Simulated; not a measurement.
# BBr: interaction energy of a dimer with the counterpoise correction, by script

How strongly do two molecules of BBr bind, and how much of that is basis error? A script is to give the interaction energy of a dimer with the counterpoise correction; the system is BBr.

Computed with an electronic-structure code through its Python package. Level of theory: MP2/def2-SVPD.

## (1) The structure

Bond lengths: B1–Br2 1.930 Å.

The script holds or builds the structure itself.

## (2) The script

The input, dimer_bbr.py:

```python
"""Binding of a BBr dimer at a trial geometry."""

from dataclasses import dataclass

import dft as az


@dataclass
class Options:
    basis_set: str = "def2-SVPD"
    level: str = "mp2"


opts = Options()

FIRST = [
    ("B", (0.0, 0.0, -0.965)),
    ("Br", (0.0, 0.0, 0.965)),
]
SECOND = [
    ("B", (2.681, 4.5096, -2.0783)),
    ("Br", (1.0495, 3.4979, -1.8796)),
]

def energy(atoms, ghosts=()):
    molecule = az.Crystal.molecule()
    for symbol, xyz in atoms:
        molecule = molecule.atom(symbol, xyz)
    calc = (
        molecule.calculation()
        .basis(gaussian=opts.basis_set)
        .correlation(opts.level)
    )
    deck = calc.input()
    if ghosts:
        deck = deck.set(az.key.basis.gaussian.ghost_atoms, [{"symbol": s, "position_ang": list(xyz)} for s, xyz in ghosts])
    return az.Session.from_dict(deck).plan().execute().report["free_energy_ev"]

# monomers in their own basis and in the basis of the dimer
both = energy(FIRST + SECOND)
alone = energy(FIRST) + energy(SECOND)
ghosted = energy(FIRST, SECOND) + energy(SECOND, FIRST)
print(f"dimer {both:.6f} eV")
print(f"interaction, uncorrected   {23.060548 * (both - alone):8.3f} kcal/mol")
print(f"interaction, counterpoise  {23.060548 * (both - ghosted):8.3f} kcal/mol")
print(f"basis-set superposition    {23.060548 * (alone - ghosted):8.3f} kcal/mol")
```

## (3) The calls as engine input

The engine receives this input (first run):

```yaml
crystal:
  periodic: [false, false, false]
  atoms:
    - { symbol: B, position_ang: [0.0, 0.0, -0.965] }
    - { symbol: Br, position_ang: [0.0, 0.0, 0.965] }
    - { symbol: B, position_ang: [2.681, 4.5096, -2.0783] }
    - { symbol: Br, position_ang: [1.0495, 3.4979, -1.8796] }
basis:
  gaussian:
    orbitals: def2-SVPD
correlation:
  method: mp2
```

## (4) Running it

Command:

```
python dimer_bbr.py
```

The program printed:

```text
dimer -141335.933436 eV
interaction, uncorrected     -1.358 kcal/mol
interaction, counterpoise    -0.558 kcal/mol
basis-set superposition       0.801 kcal/mol
```

Wall time 11 s (1 thread of Arm Neoverse V2, shared host); peak memory 0.4 GiB.

## (5) Inputs of later runs

The engine's inputs for some of the other runs:

Run 3, against run 1:

```diff
@@ -4,2 +3,0 @@
-    - { symbol: B, position_ang: [0.0, 0.0, -0.965] }
-    - { symbol: Br, position_ang: [0.0, 0.0, 0.965] }
```

Run 4, against run 1:

```diff
@@ -6,2 +5,0 @@
-    - { symbol: B, position_ang: [2.681, 4.5096, -2.0783] }
-    - { symbol: Br, position_ang: [1.0495, 3.4979, -1.8796] }
@@ -10,0 +9,3 @@
+    ghost_atoms:
+      - { symbol: B, position_ang: [2.681, 4.5096, -2.0783] }
+      - { symbol: Br, position_ang: [1.0495, 3.4979, -1.8796] }
```

Run 5, against run 1:

```diff
@@ -4,2 +3,0 @@
-    - { symbol: B, position_ang: [0.0, 0.0, -0.965] }
-    - { symbol: Br, position_ang: [0.0, 0.0, 0.965] }
@@ -10,0 +9,3 @@
+    ghost_atoms:
+      - { symbol: B, position_ang: [0.0, 0.0, -0.965] }
+      - { symbol: Br, position_ang: [0.0, 0.0, 0.965] }
```

## (6) The runs side by side

The 5 runs, in the order started:

| run | system | ghost atoms | energy (eV) | iterations in all | CPU time (s) |
| --- | --- | --- | --- | --- | --- |
| 1 | B2Br2 | not set | -141335.9334 | 49 | 6.1 |
| 2 | BBr | not set | -70667.9373 | 18 | 0.47 |
| 3 | BBr | not set | -70667.9373 | 18 | 0.48 |
| 4 | BBr | a list of 2 | -70667.9523 | 18 | 1.7 |
| 5 | BBr | a list of 2 | -70667.9570 | 18 | 1.7 |

Totals carry meaning only in balanced differences at one level of theory.

## (7) Results

| quantity | value |
| --- | --- |
| interaction energy, uncorrected | -1.358 kcal/mol |
| interaction energy, counterpoise | -0.558 kcal/mol |
| runs compared | 5 |

What this shows: The counterpoise correction takes away 59 % of the apparent binding. Uncorrected it is -1.358 kcal/mol, with the counterpoise correction -0.558 kcal/mol; the difference, 0.80 kcal/mol, is the superposition error. Notes:
- The dimer is a generated trial pose of unrelaxed monomers, not a minimum, so the figure is no binding energy, and the basis set is small.
- The spin state was assumed, and another may lie lower.
